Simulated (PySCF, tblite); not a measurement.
# C5H6BF3S: geometry, infrared bands and NMR shifts

Wanted: the infrared bands and NMR shifts of C5H6BF3S (`C=CCBSC(F)=C(F)F`), by calculation.

Computed with tblite 0.8.0 and PySCF 2.14.0, with density-fitted response routines of our own, on a single molecule in the gas phase. Atoms count from 0, in the outputs and in this text.

## (1) Starting geometry

16 atoms, charge 0, multiplicity 1; geometry from: force field or distance geometry start.

Bonds of the start (Å): C0–C1 1.33, C1–C2 1.49, C2–B3 1.58, B3–S4 1.87, S4–C5 1.79, C5–F6 1.36, C5–C7 1.34, C7–F8 1.35, C7–F9 1.36, C0–H10 1.08, C0–H11 1.09, C1–H12 1.10, C2–H13 1.11, C2–H14 1.12, B3–H15 1.19.

## (2) Geometry optimisation with GFN2-xTB

Job settings and geometry (Å):

```
{"job": {"kind": "relax", "xc": "GFN2-xTB", "basis": "xTB"}, "charge": 0, "multiplicity": 1}
C     -2.243700     0.889800     1.677100
C     -1.349100     0.161600     1.022700
C     -1.439000    -0.065300    -0.447900
B     -0.260300    -0.971800    -0.990300
S      1.042500    -0.273300    -2.138100
C      2.050400     0.327400    -0.791200
F      1.822200     1.573200    -0.292700
C      3.043800    -0.415800    -0.274300
F      3.799500     0.052600     0.745400
F      3.286700    -1.663700    -0.765100
H     -2.169100     1.043900     2.747200
H     -3.087800     1.342500     1.148200
H     -0.530700    -0.275500     1.612600
H     -2.408200    -0.558200    -0.694400
H     -1.412900     0.927800    -0.969200
H     -0.151800    -2.086300    -0.574800
```

Started as:

```
$ OMP_NUM_THREADS=1 python probes_run.py task.json out
```

One launch serves the whole session: the jobs run in the order shown.

Log:

```text
step      E/eV     max force
  0    -880.12079    1.809
  1    -880.25362    1.095
  2    -880.31577    0.677
  3    -880.33606    0.587
  4    -880.35219    0.314
  5    -880.36073    0.215
  6    -880.36452    0.168
  7    -880.36716    0.167
  8    -880.36893    0.154
  9    -880.37127    0.143
 10    -880.37326    0.141
 11    -880.37461    0.086
 12    -880.37555    0.131
 13    -880.37660    0.151
 14    -880.37805    0.119
 15    -880.37935    0.087
 16    -880.38041    0.074
 17    -880.38131    0.085
 18    -880.38211    0.078
 19    -880.38280    0.071
 20    -880.38350    0.088
 21    -880.38440    0.118
 22    -880.38559    0.129
 23    -880.38681    0.096
 24    -880.38784    0.065
 25    -880.38879    0.068
 26    -880.38995    0.116
 27    -880.39135    0.140
 28    -880.39273    0.117
 29    -880.39401    0.075
 30    -880.39533    0.106
 31    -880.39681    0.136
 32    -880.39821    0.119
 33    -880.39918    0.060
 34    -880.39981    0.051
 35    -880.40042    0.071
 36    -880.40104    0.088
 37    -880.40155    0.062
 38    -880.40197    0.047
 39    -880.40241    0.055
 40    -880.40307    0.093
 41    -880.40405    0.119
 42    -880.40526    0.122
 43    -880.40656    0.121
 44    -880.40793    0.112
 45    -880.40986    0.149
 46    -880.41258    0.190
 47    -880.41594    0.160
 48    -880.41898    0.148
 49    -880.42162    0.155
 50    -880.42424    0.188
 51    -880.42925    0.221
 52    -880.44022    0.391
 53    -880.45760    0.499
 54    -880.47164    0.411
 55    -880.48609    0.589
 56    -880.50857    0.445
 57    -880.52904    0.414
 58    -880.57946    0.548
 59    -880.61587    0.655
 60    -880.65244    0.514
 61    -880.68040    0.817
 62    -880.71064    0.515
 63    -880.74160    0.411
 64    -880.77983    0.611
 65    -880.81304    0.498
 66    -880.83185    0.881
 67    -880.86544    0.535
 68    -880.88896    0.409
 69    -880.90784    0.513
 70    -880.92863    0.363
 71    -880.94385    0.287
 72    -880.95998    0.320
 73    -880.97018    0.282
 74    -880.98088    0.273
 75    -880.99123    0.343
 76    -880.99939    0.383
 77    -881.00820    0.285
 78    -881.01648    0.221
 79    -881.02250    0.288
 80    -881.02632    0.174
 81    -881.02865    0.134
 82    -881.03052    0.119
 83    -881.03195    0.141
 84    -881.03344    0.092
 85    -881.03472    0.088
 86    -881.03618    0.096
 87    -881.03776    0.098
 88    -881.03951    0.080
 89    -881.04097    0.075
 90    -881.04218    0.084
 91    -881.04332    0.093
 92    -881.04455    0.084
 93    -881.04574    0.079
 94    -881.04672    0.079
 95    -881.04758    0.078
 96    -881.04854    0.082
 97    -881.04969    0.084
 98    -881.05081    0.102
 99    -881.05168    0.095
100    -881.05241    0.072
101    -881.05325    0.079
102    -881.05418    0.070
103    -881.05494    0.065
104    -881.05540    0.056
105    -881.05578    0.055
106    -881.05628    0.061
107    -881.05707    0.057
108    -881.05787    0.067
109    -881.05843    0.055
110    -881.05875    0.039
111    -881.05901    0.032
112    -881.05923    0.029
113    -881.05938    0.032
114    -881.05951    0.037
115    -881.05964    0.039
116    -881.05983    0.050
117    -881.06013    0.074
118    -881.06056    0.078
119    -881.06108    0.062
120    -881.06163    0.066
121    -881.06216    0.061
122    -881.06263    0.069
123    -881.06297    0.056
124    -881.06322    0.036
125    -881.06338    0.025
126    -881.06348    0.028
127    -881.06357    0.020
128    -881.06370    0.021
129    -881.06383    0.029
130    -881.06397    0.036
131    -881.06412    0.035
132    -881.06432    0.034
133    -881.06462    0.043
134    -881.06505    0.056
135    -881.06562    0.061
136    -881.06632    0.078
137    -881.06712    0.094
138    -881.06798    0.081
139    -881.06883    0.077
140    -881.06932    0.081
141    -881.06964    0.090
142    -881.06993    0.035
143    -881.07008    0.023
144    -881.07019    0.020
145    -881.07030    0.025
146    -881.07035    0.019
147    -881.07039    0.012
148    -881.07042    0.014
149    -881.07046    0.015
150    -881.07054    0.020
151    -881.07065    0.025
152    -881.07079    0.025
153    -881.07093    0.034
154    -881.07109    0.036
155    -881.07127    0.032
156    -881.07147    0.028
157    -881.07164    0.027
158    -881.07172    0.023
159    -881.07174    0.010
```

Along the way: (not every step is listed)

```csv
step,energy from step 0 (eV),largest force (eV/Å)
0,0.0000,1.8090
1,-0.1328,1.0946
2,-0.1950,0.6770
3,-0.2153,0.5869
4,-0.2314,0.3137
5,-0.2399,0.2146
6,-0.2437,0.1685
7,-0.2464,0.1665
8,-0.2481,0.1543
22,-0.2648,0.1289
36,-0.2802,0.0885
50,-0.3034,0.1879
64,-0.6590,0.6112
78,-0.8957,0.2211
92,-0.9238,0.0840
106,-0.9355,0.0615
120,-0.9408,0.0656
134,-0.9443,0.0556
148,-0.9496,0.0145
154,-0.9503,0.0364
155,-0.9505,0.0320
156,-0.9507,0.0279
157,-0.9508,0.0270
158,-0.9509,0.0227
159,-0.9509,0.0102
```

Close pairs (by a distance rule), those that changed most:

```csv
bond,before (Å),after (Å),change (Å)
B3–S4,1.872,1.774,-0.097
C7–F9,1.363,1.326,-0.037
C2–H14,1.122,1.091,-0.031
C7–F8,1.353,1.325,-0.028
B3–H15,1.194,1.167,-0.027
C5–F6,1.361,1.339,-0.022
C2–H13,1.115,1.094,-0.021
C1–H12,1.099,1.081,-0.018
```

The next job starts from the end point, and lists it.

## (3) Vibrational analysis with GFN2-xTB

Job settings and geometry (Å):

```
{"job": {"kind": "ir", "xc": "GFN2-xTB", "basis": "xTB"}, "charge": 0, "multiplicity": 1}
C     -2.715382     0.984213     1.418359
C     -2.087081    -0.133493     1.107330
C     -1.519841    -0.429954    -0.255631
B      0.055344    -0.387389    -0.173354
S      0.901963     0.891006    -1.066496
C      2.604260     0.588927    -0.670873
F      3.254098     1.607462    -0.093852
C      3.265960    -0.528484    -0.956811
F      4.537473    -0.765091    -0.670859
F      2.710158    -1.579007    -1.545291
H     -3.104226     1.161506     2.406244
H     -2.875620     1.765732     0.693893
H     -1.928519    -0.901653     1.851858
H     -1.855233    -1.429078    -0.547372
H     -1.925972     0.283005    -0.974760
H      0.675019    -1.118758     0.492874
```

Log:

```text
mode    cm-1     km/mol
  1       6.1      0.11
  2      36.9      0.32
  3      42.3      0.09
  4      78.7      0.50
  5     108.4      1.75
  6     156.8      1.35
  7     175.5      2.11
  8     256.6      2.99
  9     283.9      3.26
 10     290.0      3.65
 11     390.2      8.62
 12     419.0      5.36
 13     428.1     10.72
 14     446.9      6.07
 15     470.2      0.69
 16     610.3     11.66
 17     645.2      2.23
 18     662.3     17.72
 19     736.1     66.16
 20     858.4     27.67
 21     891.4     19.90
 22     924.6      5.17
 23     978.9    235.96
 24     988.2      2.92
 25    1020.8     23.27
 26    1036.4     38.63
 27    1096.8    147.44
 28    1128.3    161.66
 29    1150.9     59.76
 30    1205.1    228.20
 31    1239.9     31.28
 32    1291.3     19.79
 33    1409.5      6.57
 34    1460.3      6.30
 35    1710.8     25.51
 36    1737.5    113.38
 37    2669.7     62.64
 38    2952.2     14.47
 39    2996.1     23.15
 40    3064.0     35.38
 41    3101.8     17.48
 42    3129.6     50.00
```

The strongest bands and the atoms that carry them (share of the mass-weighted mode):

```csv
cm⁻¹,km/mol,atoms
736,66.2,"B3 37 %, H15 19 %, S4 14 %, C2 10 %"
979,236.0,"C5 48 %, F8 21 %, F9 11 %"
1097,147.4,"H15 26 %, H13 25 %, B3 23 %"
1128,161.7,"C5 57 %, F6 27 %, C7 11 %"
1151,59.8,"H13 36 %, C2 20 %, C1 19 %"
1205,228.2,"C7 70 %, F9 16 %, F8 12 %"
1738,113.4,"C7 55 %, C5 42 %"
2670,62.6,H15 92 %
```

## (4) NMR shieldings: PBE0/pcSseg-1

Settings changed since step 3:

```diff
@@ -1,2 +1,2 @@
-{"job": {"kind": "ir", "xc": "GFN2-xTB", "basis": "xTB"}, "charge": 0, "multiplicity": 1}
+{"job": {"kind": "nmr", "xc": "PBE0", "basis": "pcSseg-1"}, "charge": 0, "multiplicity": 1}
 C     -2.715382     0.984213     1.418359
```

With the program's defaults for keys left out, this is: GIAO PBE0/pcSseg-1 NMR shielding, non-relativistic, gas phase.

Log:

```text
coarse grid: 15120 points
cycle   1  E = -915.7015606088  dE =  1.498e+00  |g| = 7.965e-01  |ddm| = 3.704e+00
cycle   2  E = -915.5640907703  dE =  1.375e-01  |g| = 1.217e+00  |ddm| = 1.337e+00
cycle   3  E = -915.8199835889  dE = -2.559e-01  |g| = 9.596e-02  |ddm| = 8.631e-01
cycle   4  E = -915.8213579834  dE = -1.374e-03  |g| = 4.455e-02  |ddm| = 9.461e-02
cycle   5  E = -915.8217557745  dE = -3.978e-04  |g| = 9.261e-03  |ddm| = 3.786e-02
cycle   6  E = -915.8217681545  dE = -1.238e-05  |g| = 3.860e-03  |ddm| = 8.726e-03
cycle   7  E = -915.8217711405  dE = -2.986e-06  |g| = 7.707e-04  |ddm| = 3.295e-03
final grid: 146040 points
cycle   8  E = -915.9014442904  dE = -5.101e-05  |g| = 9.756e-03  |ddm| = 2.812e-02
cycle   9  E = -915.9014278951  dE =  1.640e-05  |g| = 1.310e-02  |ddm| = 1.890e-02
cycle  10  E = -915.9014669535  dE = -3.906e-05  |g| = 1.477e-03  |ddm| = 1.121e-02
cycle  11  E = -915.9014674306  dE = -4.771e-07  |g| = 3.402e-04  |ddm| = 1.330e-03
cycle  12  E = -915.9014674568  dE = -2.622e-08  |g| = 1.324e-04  |ddm| = 3.321e-04
cycle  13  E = -915.9014674602  dE = -3.398e-09  |g| = 3.456e-05  |ddm| = 1.171e-04
cycle  14  E = -915.9014674605  dE = -2.731e-10  |g| = 9.732e-06  |ddm| = 4.179e-05
converged SCF energy = -915.9014674605

GIAO shielding tensors (ppm)
atom      isotropic    diamagn.    paramagn.     s11        s22        s33       span
  0 C       62.512     253.235    -190.723    -51.591     82.054    157.072    208.663
  1 C       48.180     257.513    -209.333    -70.432     55.590    159.382    229.814
  2 C      149.712     251.333    -101.621    123.270    149.063    176.803     53.532
  3 B       30.893     195.270    -164.377    -23.880      4.633    111.927    135.808
  4 S      377.009    1059.759    -682.750    198.377    453.436    479.215    280.838
  5 C       45.574     256.802    -211.229     14.133     52.582     70.006     55.873
  6 F      336.018     468.108    -132.090    265.472    365.159    377.423    111.951
  7 C       17.982     250.263    -232.282    -46.958     42.464     58.438    105.396
  8 F      265.878     466.450    -200.572    228.784    280.483    288.367     59.582
  9 F      284.686     476.166    -191.480    244.082    296.884    313.092     69.010
 10 H       26.355      28.262      -1.907     23.370     25.391     30.304      6.934
 11 H       26.235      31.453      -5.218     22.791     25.722     30.191      7.399
 12 H       25.559      31.394      -5.835     23.713     25.083     27.882      4.168
 13 H       29.157      30.482      -1.325     25.810     27.309     34.353      8.543
 14 H       29.227      33.187      -3.961     26.537     30.002     31.141      4.604
 15 H       24.616      32.886      -8.270     19.246     25.228     29.372     10.126
```

Run time: 91 s. Hardware: 1 thread of Intel Xeon at 2.50GHz, shared host; peak memory 0.91 GiB.

The references, computed at this level on geometries of the same kind, shield at (ppm): 1H TMS 31.72, 13C TMS 186.9, 19F CFCl3 170.9, 11B BF3·OEt2 100.1, 33S CS2 504. Their shielding less the atom's gives the shift. The references are single molecules in the gas phase, so shifts against H2O, NH3, PH3, H3PO4 or CFCl3 are not on the usual liquid scales and can be off by tens of ppm. Atoms listed in one row are averaged.

```csv
atoms,environment,σ (ppm),δ (ppm),δ scaled to CDCl3
C7,fully substituted alkene carbon,18.0,168.9,163.0
C5,fully substituted alkene carbon,45.6,141.4,131.6
C1,alkene CH,48.2,138.7,133.5
C0,terminal =CH2 carbon,62.5,124.4,119.5
C2,allylic sp3 CH2 bonded to B,149.7,37.2,34.4
H15,"hydrogen on a boron bonded to C, S",24.62,7.10,–
H12,hydrogen on an alkene CH,25.56,6.16,5.91
H11,hydrogen on a terminal =CH2 carbon,26.23,5.48,5.27
H10,hydrogen on a terminal =CH2 carbon,26.36,5.36,5.16
"H13, H14",hydrogen on an allylic sp3 CH2 bonded to B,29.19,2.53,2.49
B3,"boron bonded to C, S, H",30.9,69.2,–
S4,"sulfur bonded to C, B",377,127,–
F8,vinylic fluorine,265.9,-94.9,–
F9,vinylic fluorine,284.7,-113.7,–
F6,vinylic fluorine,336.0,-165.1,–
```

The scaled column applies a straight-line fit of computed shieldings to shifts measured in CDCl3, with any fitted terms for Cl, Br or S neighbours, and one for carbons that bear F (root-mean-square error 0.16 ppm for H, 1.9 ppm for C).

Charges from the same density, by scheme (e):

```csv
atoms,Mulliken,IAO,Hirshfeld,ESP fit
C0,-0.15,-0.32,-0.11,-0.56
C1,-0.28,-0.11,-0.03,0.05
C2,-0.39,-0.40,-0.14,-0.40
B3,0.27,-0.01,0.11,0.28
S4,-0.03,0.20,0.03,-0.13
C5,0.02,0.06,0.02,0.05
F6,-0.25,-0.24,-0.08,-0.11
C7,0.57,0.51,0.15,0.31
F8,-0.23,-0.23,-0.06,-0.12
F9,-0.23,-0.24,-0.06,-0.13
```

Mayer bond orders: C0–C1 1.98, C1–C2 1.02, C2–B3 0.97, B3–S4 1.20, S4–C5 1.03, C5–F6 0.96, C5–C7 1.68, C7–F8 1.02, C7–F9 1.01.

## (5) Summary of results

| quantity | value |
| --- | --- |
| strongest single infrared mode (GFN2-xTB) | 979 cm⁻¹, 236 km/mol |
| zero-point energy (GFN2-xTB) | 63.3 kcal/mol |
| 13C shifts against TMS (PBE0/pcSseg-1) | 168.9, 141.4, 138.7, 124.4, 37.2 ppm |
| 1H shifts against TMS (PBE0/pcSseg-1, means over atoms taken as alike) | 7.10, 6.16, 5.48, 5.36, 2.53 ppm |
| 11B shifts against BF3·OEt2 (PBE0/pcSseg-1) | 69.2 ppm |
| 33S shifts against CS2 (PBE0/pcSseg-1) | 127 ppm |
| 19F shifts against CFCl3 (PBE0/pcSseg-1) | -94.9, -113.7, -165.1 ppm |

What this shows: Relaxing lowered the energy by 0.951 eV in 159 steps; the close pair that moved most is B3–S4, from 1.872 to 1.774 Å. All 42 modes are real, so the xTB geometry is a minimum. The strongest single mode, at 979 cm⁻¹, is carried by C5, F8, F9. Unscaled tight-binding wavenumbers are off by several per cent, some by more. Its intensities can rank the bands wrongly. At PBE0/pcSseg-1: Shielding is most anisotropic at S4 (span 281 ppm, paramagnetic term -683 ppm).
